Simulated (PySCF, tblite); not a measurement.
# C₅H₁₀AlBO: geometry, infrared bands and NMR shifts

What infrared bands and NMR shifts should C₅H₁₀AlBO (`C=CC/C=C\B[O][AlH2]`) show?

Programs: tblite 0.8.0 and PySCF 2.14.0, with density-fitted response routines of our own. Each step states its level of theory. These are calculated values for one molecule in the gas phase, unless marked as measured. Atoms are numbered from 0 throughout.

### Step 1. The molecule as given

18 atoms, charge 0, multiplicity 1; geometry from: force field or distance geometry start.

Bonds of the start (Å): C0–C1 1.33, C1–C2 1.49, C2–C3 1.52, C3–C4 1.34, C4–B5 1.57, B5–O6 1.47, O6–Al7 1.85, C0–H8 1.09, C0–H9 1.09, C1–H10 1.10, C2–H11 1.10, C2–H12 1.12, C3–H13 1.08, C4–H14 1.10, B5–H15 1.18, Al7–H16 1.60, Al7–H17 1.59.

### Step 2. Relaxing the molecule with GFN2-xTB

The job: settings as JSON, then the geometry in Å.

```
{"job": {"kind": "relax", "xc": "GFN2-xTB", "basis": "xTB"}, "charge": 0, "multiplicity": 1}
C     -2.329400    -0.202000     1.136400
C     -1.473400    -1.008400     0.521400
C     -1.293300    -1.023600    -0.960400
C     -0.721700     0.288800    -1.467600
C      0.550100     0.670800    -1.256900
B      1.640300    -0.168400    -0.503200
O      2.994600     0.374300    -0.336400
Al     3.002600     1.182800     1.324500
H     -2.944500     0.487800     0.564900
H     -2.444800    -0.222500     2.221700
H     -0.880400    -1.700100     1.129600
H     -0.656300    -1.869800    -1.269500
H     -2.300900    -1.178600    -1.425900
H     -1.375500     0.945200    -2.013200
H      0.856200     1.645900    -1.652900
H      1.409400    -1.259700    -0.104400
H      3.386300     0.337700     2.622200
H      2.571900     2.706100     1.458100
```

Started as:

```sh
> OMP_NUM_THREADS=1 python probes_run.py task.json out
```

This one command runs all jobs of the session in turn.

Log:

```text
step      E/eV     max force
  0    -603.48136    3.920
  1    -603.81507    2.866
  2    -604.03719    2.199
  3    -604.12112    1.063
  4    -604.19004    0.787
  5    -604.23172    0.678
  6    -604.25080    0.484
  7    -604.27333    0.460
  8    -604.29967    0.700
  9    -604.33459    0.690
 10    -604.36315    0.481
 11    -604.39563    0.479
 12    -604.43404    0.614
 13    -604.47139    0.787
 14    -604.52122    0.770
 15    -604.57413    0.521
 16    -604.61674    0.361
 17    -604.63743    0.332
 18    -604.64664    0.545
 19    -604.65304    0.278
 20    -604.65960    0.144
 21    -604.66550    0.123
 22    -604.66916    0.110
 23    -604.67255    0.154
 24    -604.67516    0.155
 25    -604.67841    0.133
 26    -604.68226    0.143
 27    -604.68626    0.116
 28    -604.68960    0.135
 29    -604.69225    0.127
 30    -604.69445    0.136
 31    -604.69637    0.118
 32    -604.69784    0.082
 33    -604.69875    0.063
 34    -604.69942    0.064
 35    -604.70015    0.072
 36    -604.70086    0.064
 37    -604.70140    0.055
 38    -604.70180    0.053
 39    -604.70224    0.060
 40    -604.70283    0.069
 41    -604.70351    0.064
 42    -604.70416    0.067
 43    -604.70480    0.067
 44    -604.70559    0.075
 45    -604.70663    0.076
 46    -604.70774    0.084
 47    -604.70870    0.076
 48    -604.70964    0.079
 49    -604.71077    0.100
 50    -604.71197    0.097
 51    -604.71316    0.092
 52    -604.71435    0.081
 53    -604.71567    0.110
 54    -604.71709    0.108
 55    -604.71837    0.079
 56    -604.71946    0.070
 57    -604.72070    0.088
 58    -604.72213    0.139
 59    -604.72323    0.156
 60    -604.72510    0.115
 61    -604.72725    0.106
 62    -604.72930    0.128
 63    -604.73174    0.168
 64    -604.73411    0.135
 65    -604.73584    0.091
 66    -604.73700    0.126
 67    -604.73815    0.150
 68    -604.73950    0.119
 69    -604.74157    0.082
 70    -604.74262    0.084
 71    -604.74498    0.094
 72    -604.74665    0.111
 73    -604.74829    0.134
 74    -604.74998    0.130
 75    -604.75238    0.118
 76    -604.75495    0.133
 77    -604.75448    0.326
 78    -604.75737    0.140
 79    -604.75846    0.097
 80    -604.75933    0.064
 81    -604.76080    0.098
 82    -604.76161    0.098
 83    -604.76260    0.075
 84    -604.76348    0.080
 85    -604.76487    0.097
 86    -604.76703    0.116
 87    -604.76951    0.115
 88    -604.77158    0.178
 89    -604.76792    0.421
 90    -604.77429    0.077
 91    -604.77512    0.074
 92    -604.77674    0.063
 93    -604.77759    0.063
 94    -604.77842    0.099
 95    -604.77907    0.096
 96    -604.77996    0.072
 97    -604.78090    0.051
 98    -604.78179    0.062
 99    -604.78230    0.076
100    -604.78261    0.101
101    -604.78287    0.052
102    -604.78318    0.042
103    -604.78352    0.040
104    -604.78377    0.041
105    -604.78394    0.040
106    -604.78414    0.030
107    -604.78435    0.034
108    -604.78457    0.036
109    -604.78481    0.046
110    -604.78506    0.046
111    -604.78529    0.046
112    -604.78551    0.035
113    -604.78574    0.035
114    -604.78599    0.041
115    -604.78627    0.035
116    -604.78652    0.038
117    -604.78671    0.038
118    -604.78689    0.038
119    -604.78715    0.035
120    -604.78754    0.046
121    -604.78804    0.061
122    -604.78850    0.060
123    -604.78885    0.047
124    -604.78912    0.032
125    -604.78938    0.032
126    -604.78963    0.033
127    -604.78980    0.030
128    -604.78995    0.028
129    -604.79012    0.029
130    -604.79027    0.030
131    -604.79043    0.031
132    -604.79061    0.037
133    -604.79087    0.045
134    -604.79127    0.049
135    -604.79186    0.050
136    -604.79261    0.061
137    -604.79341    0.063
138    -604.79424    0.078
139    -604.79514    0.082
140    -604.79606    0.074
141    -604.79713    0.066
142    -604.79840    0.089
143    -604.79968    0.159
144    -604.80079    0.075
145    -604.80208    0.087
146    -604.80318    0.093
147    -604.80394    0.090
148    -604.80489    0.095
149    -604.80585    0.072
150    -604.80630    0.137
151    -604.80744    0.076
152    -604.80810    0.050
153    -604.80860    0.055
154    -604.80890    0.050
155    -604.80915    0.045
156    -604.80950    0.043
157    -604.80975    0.042
158    -604.81004    0.058
159    -604.81028    0.061
160    -604.81059    0.057
161    -604.81114    0.061
162    -604.81181    0.077
163    -604.81271    0.078
164    -604.81371    0.073
165    -604.81445    0.069
166    -604.81416    0.141
167    -604.81564    0.060
168    -604.81613    0.041
169    -604.81643    0.187
170    -604.81744    0.036
171    -604.81778    0.030
172    -604.81805    0.082
173    -604.81834    0.027
174    -604.81842    0.013
175    -604.81851    0.018
176    -604.81854    0.013
177    -604.81860    0.013
178    -604.81867    0.017
179    -604.81873    0.018
180    -604.81880    0.033
181    -604.81889    0.021
182    -604.81900    0.039
183    -604.81916    0.041
184    -604.81937    0.045
185    -604.81955    0.047
186    -604.81957    0.119
187    -604.81994    0.036
188    -604.82008    0.025
189    -604.82032    0.033
190    -604.82040    0.022
191    -604.82050    0.018
192    -604.82059    0.013
193    -604.82064    0.016
194    -604.82070    0.018
195    -604.82075    0.014
196    -604.82078    0.012
197    -604.82081    0.021
198    -604.82085    0.016
199    -604.82093    0.014
200    -604.82096    0.014
201    -604.82100    0.017
202    -604.82104    0.017
203    -604.82107    0.016
204    -604.82111    0.016
205    -604.82117    0.023
206    -604.82123    0.019
207    -604.82131    0.025
208    -604.82138    0.020
209    -604.82146    0.024
210    -604.82155    0.025
211    -604.82163    0.027
212    -604.82172    0.033
213    -604.82180    0.033
214    -604.82189    0.023
215    -604.82200    0.018
216    -604.82212    0.016
217    -604.82220    0.020
218    -604.82226    0.022
219    -604.82232    0.020
220    -604.82237    0.020
221    -604.82242    0.015
222    -604.82245    0.014
223    -604.82250    0.015
224    -604.82253    0.015
225    -604.82257    0.012
226    -604.82261    0.014
227    -604.82265    0.013
228    -604.82268    0.014
229    -604.82270    0.013
230    -604.82271    0.011
231    -604.82272    0.006
```

Hardware: 1 thread of Arm Neoverse V1, shared host.

Along the way: (not every step is listed)

```csv
step,energy from step 0 (eV),largest force (eV/Å)
0,0.0000,3.9198
1,-0.3337,2.8662
2,-0.5558,2.1990
3,-0.6398,1.0630
4,-0.7087,0.7867
5,-0.7504,0.6782
6,-0.7694,0.4843
7,-0.7920,0.4604
8,-0.8183,0.6999
29,-1.2109,0.1273
50,-1.2306,0.0965
71,-1.2636,0.0941
92,-1.2954,0.0634
113,-1.3044,0.0350
134,-1.3099,0.0493
155,-1.3278,0.0446
176,-1.3372,0.0133
197,-1.3395,0.0207
218,-1.3409,0.0216
226,-1.3413,0.0142
227,-1.3413,0.0135
228,-1.3413,0.0139
229,-1.3413,0.0130
230,-1.3414,0.0112
231,-1.3414,0.0058
```

Distances of close pairs at the start and the end, largest changes first:

```csv
bond,before (Å),after (Å),change (Å)
O6–Al7,1.847,1.656,-0.191
B5–O6,1.468,1.349,-0.119
Al7–H16,1.595,1.534,-0.061
Al7–H17,1.589,1.535,-0.054
C2–H12,1.121,1.092,-0.028
C2–C3,1.519,1.498,-0.021
C0–H9,1.092,1.077,-0.015
C2–H11,1.103,1.090,-0.014
```

The final coordinates are the input of the step that follows.

### Step 3. Vibrational analysis with GFN2-xTB

The job: settings as JSON, then the geometry in Å.

```
{"job": {"kind": "ir", "xc": "GFN2-xTB", "basis": "xTB"}, "charge": 0, "multiplicity": 1}
C     -3.562816    -0.921431     0.409076
C     -2.251678    -0.796313     0.486865
C     -1.315500    -0.891307    -0.683544
C     -0.674351     0.444201    -0.903364
C      0.576080     0.787243    -0.581748
B      1.686166    -0.093400     0.063955
O      2.861027     0.488130     0.383225
Al     4.264672     1.294929     0.731419
H     -4.060256    -1.121838    -0.526176
H     -4.196954    -0.838757     1.275504
H     -1.770309    -0.590351     1.433789
H     -0.555008    -1.643794    -0.477454
H     -1.876239    -1.178801    -1.575891
H     -1.346226     1.182702    -1.329813
H      0.861500     1.815481    -0.788157
H      1.555236    -1.241323     0.289717
H      5.232306     0.685573     1.754033
H      4.563592     2.625373     0.026908
```

Log:

```text
mode    cm-1     km/mol
  1      15.1      0.00
  2      22.9      0.04
  3      44.8      0.20
  4      61.5      0.09
  5      96.0      0.08
  6     191.7      0.06
  7     197.7      0.22
  8     207.4      0.40
  9     344.7      0.73
 10     376.2      0.32
 11     420.4     26.74
 12     431.6     39.58
 13     516.8      9.68
 14     609.3    177.55
 15     626.6      7.59
 16     713.9     24.87
 17     718.3     21.05
 18     808.6    107.73
 19     837.4    374.05
 20     894.1     11.58
 21     910.0     11.99
 22     938.4     11.65
 23     971.0     14.63
 24     977.0     12.74
 25    1023.0     16.37
 26    1040.4      0.13
 27    1104.7      6.35
 28    1118.9     41.60
 29    1182.4     16.97
 30    1251.8     71.41
 31    1255.7     67.15
 32    1285.3    531.26
 33    1289.8    148.73
 34    1367.0     63.50
 35    1413.0      4.17
 36    1457.8      1.53
 37    1654.2    190.32
 38    1714.8      9.31
 39    1832.4    468.11
 40    1840.4    104.45
 41    2562.9    147.94
 42    2972.0     27.57
 43    3000.9     30.68
 44    3008.7     13.26
 45    3022.5     89.55
 46    3060.3     32.67
 47    3096.2     26.46
 48    3122.6     52.09
```

Hardware: 1 thread of Arm Neoverse V1, shared host.

The strongest bands and the atoms that carry them (share of the mass-weighted mode):

```csv
cm⁻¹,km/mol,atoms
609,177.6,"H16 41 %, H17 41 %, Al7 14 %"
809,107.7,"B5 21 %, H13 19 %, H14 19 %, H15 18 %"
837,374.1,"H17 36 %, H16 36 %, Al7 18 %"
1285,531.3,"O6 33 %, B5 33 %, H13 16 %"
1290,148.7,"H10 43 %, H12 15 %"
1654,190.3,"C3 49 %, C4 44 %"
1832,468.1,"H17 71 %, H16 24 %"
2563,147.9,H15 92 %
```

### Step 4. NMR shieldings: PBE0/pcSseg-1

Settings changed since step 3:

```diff
@@ -1,2 +1,2 @@
-{"job": {"kind": "ir", "xc": "GFN2-xTB", "basis": "xTB"}, "charge": 0, "multiplicity": 1}
+{"job": {"kind": "nmr", "xc": "PBE0", "basis": "pcSseg-1"}, "charge": 0, "multiplicity": 1}
 C     -3.562816    -0.921431     0.409076
```

Method: GIAO PBE0/pcSseg-1 NMR shielding, non-relativistic, gas phase.

Log:

```text
coarse grid: 15432 points
cycle   1  E = -538.3720006391  dE =  7.988e-01  |g| = 8.233e-01  |ddm| = 3.756e+00
cycle   2  E = -538.1121262493  dE =  2.599e-01  |g| = 1.405e+00  |ddm| = 1.630e+00
cycle   3  E = -538.5021324971  dE = -3.900e-01  |g| = 1.699e-01  |ddm| = 1.194e+00
cycle   4  E = -538.5083945475  dE = -6.262e-03  |g| = 5.262e-02  |ddm| = 1.826e-01
cycle   5  E = -538.5090491100  dE = -6.546e-04  |g| = 2.014e-02  |ddm| = 5.619e-02
cycle   6  E = -538.5091443222  dE = -9.521e-05  |g| = 5.473e-03  |ddm| = 1.819e-02
cycle   7  E = -538.5091520246  dE = -7.702e-06  |g| = 9.916e-04  |ddm| = 5.213e-03
final grid: 144072 points
cycle   8  E = -538.5666755207  dE = -3.919e-05  |g| = 9.926e-03  |ddm| = 3.022e-02
cycle   9  E = -538.5666562559  dE =  1.926e-05  |g| = 1.425e-02  |ddm| = 1.689e-02
cycle  10  E = -538.5666968396  dE = -4.058e-05  |g| = 2.027e-03  |ddm| = 1.038e-02
cycle  11  E = -538.5666977237  dE = -8.842e-07  |g| = 2.235e-04  |ddm| = 1.663e-03
cycle  12  E = -538.5666977300  dE = -6.254e-09  |g| = 1.543e-04  |ddm| = 2.564e-04
cycle  13  E = -538.5666977355  dE = -5.524e-09  |g| = 3.834e-05  |ddm| = 1.426e-04
cycle  14  E = -538.5666977359  dE = -4.019e-10  |g| = 6.968e-06  |ddm| = 4.341e-05
converged SCF energy = -538.5666977359

GIAO shielding tensors (ppm)
atom      isotropic    diamagn.    paramagn.     s11        s22        s33       span
  0 C       64.515     251.976    -187.461    -45.679     82.698    156.525    202.204
  1 C       40.149     256.353    -216.204    -81.446     53.189    148.704    230.150
  2 C      143.678     248.509    -104.831    121.096    147.680    162.259     41.162
  3 C       18.481     256.502    -238.021   -114.619     22.969    147.094    261.713
  4 C       45.602     258.372    -212.770    -61.993     44.502    154.296    216.289
  5 B       59.934     195.087    -135.152     22.464     54.885    102.453     79.989
  6 O      123.701     390.459    -266.758    -21.879     37.416    355.565    377.444
  7 Al     379.779     794.427    -414.648    284.967    377.046    477.324    192.357
  8 H       26.269      29.964      -3.695     22.990     25.839     29.977      6.987
  9 H       26.411      28.448      -2.036     23.591     25.466     30.177      6.585
 10 H       25.802      32.589      -6.787     23.360     24.960     29.086      5.727
 11 H       27.567      31.895      -4.328     24.252     26.870     31.579      7.327
 12 H       28.974      31.852      -2.878     26.227     28.109     32.585      6.359
 13 H       24.680      32.796      -8.116     21.452     23.808     28.779      7.327
 14 H       25.625      32.970      -7.345     22.327     24.908     29.642      7.315
 15 H       25.732      31.234      -5.503     23.554     25.348     28.292      4.738
 16 H       27.000      28.288      -1.288     23.704     24.933     32.363      8.660
 17 H       26.937      28.607      -1.670     23.516     25.164     32.130      8.614
```

Wall time 33 s (1 thread of Arm Neoverse V1, shared host); peak memory 0.9 GiB.

Shifts follow as δ = σ(reference) − σ, with reference shieldings (ppm) from runs at the same level and on the same kind of geometry: ¹H TMS 31.72, ¹³C TMS 186.9, ¹⁷O H2O 336.1, ¹¹B BF3·OEt2 100.1, ²⁷Al AlH4- 490.0. The references are single molecules in the gas phase, so shifts against H2O, NH3, PH3, H3PO4 or CFCl3 are not on the usual liquid scales and can be off by tens of ppm. Shifts against hydride references such as AlH4− lie on their own scale. Atoms listed in one row are averaged.

```csv
atoms,environment,σ (ppm),δ (ppm)
C3,alkene CH,18.5,168.4
C1,alkene CH,40.1,146.8
C4,alkene CH,45.6,141.3
C0,terminal =CH2 carbon,64.5,122.4
C2,allylic sp3 CH2,143.7,43.2
H13,hydrogen on an alkene CH,24.68,7.04
H14,hydrogen on an alkene CH,25.63,6.09
H15,"hydrogen on a boron bonded to C, O",25.73,5.99
H10,hydrogen on an alkene CH,25.80,5.91
H8,hydrogen on a terminal =CH2 carbon,26.27,5.45
H9,hydrogen on a terminal =CH2 carbon,26.41,5.31
"H16, H17",hydrogen on an aluminium bonded to O,26.97,4.75
"H11, H12",hydrogen on an allylic sp3 CH2,28.27,3.45
B5,"boron bonded to C, O, H",59.9,40.1
O6,"oxygen bonded to Al, B",123.7,212.4
Al7,"aluminium bonded to O, 2 H",379.8,110.2
```

The run also stored atomic charges by several schemes (e):

```csv
atoms,Mulliken,IAO,Hirshfeld,ESP fit
C0,-0.15,-0.32,-0.11,-0.53
C1,-0.23,-0.12,-0.03,-0.04
C2,-0.16,-0.27,-0.07,-0.13
C3,-0.13,-0.07,-0.01,-0.14
C4,-0.33,-0.32,-0.14,-0.39
B5,0.46,0.26,0.18,0.59
O6,-0.66,-0.64,-0.32,-0.64
Al7,0.92,0.96,0.60,1.11
```

Mayer bond orders: C0–C1 1.98, C1–C2 1.02, C2–C3 1.04, C3–C4 1.86, C4–B5 1.00, B5–O6 1.14, O6–Al7 0.88.

### Step 5. Outcome

```
                                                              quantity                                               value
                             strongest single infrared mode (GFN2-xTB)                               1285 cm⁻¹, 531 km/mol
                                          zero-point energy (GFN2-xTB)                                       82.4 kcal/mol
                                ¹³C shifts against TMS (PBE0/pcSseg-1)                168.4, 146.8, 141.3, 122.4, 43.2 ppm
¹H shifts against TMS (PBE0/pcSseg-1, means over atoms taken as alike)  7.04, 6.09, 5.99, 5.91, 5.45, 5.31, 4.75, 3.45 ppm
                           ¹¹B shifts against BF3·OEt2 (PBE0/pcSseg-1)                                            40.1 ppm
                                ¹⁷O shifts against H2O (PBE0/pcSseg-1)                                           212.4 ppm
                             ²⁷Al shifts against AlH4- (PBE0/pcSseg-1)                                           110.2 ppm
```

In words: Relaxing lowered the energy by 1.341 eV in 231 steps; the close pair that moved most is O6–Al7, from 1.847 to 1.656 Å. No mode is imaginary among the 48: a minimum at this level. The strongest single mode, at 1285 cm⁻¹, is carried by O6, B5, H13. Unscaled tight-binding wavenumbers are off by several per cent, some by more. Its intensities can rank the bands wrongly. At PBE0/pcSseg-1: The widest tensor belongs to O6: span 377 ppm, with a paramagnetic part of -267 ppm.
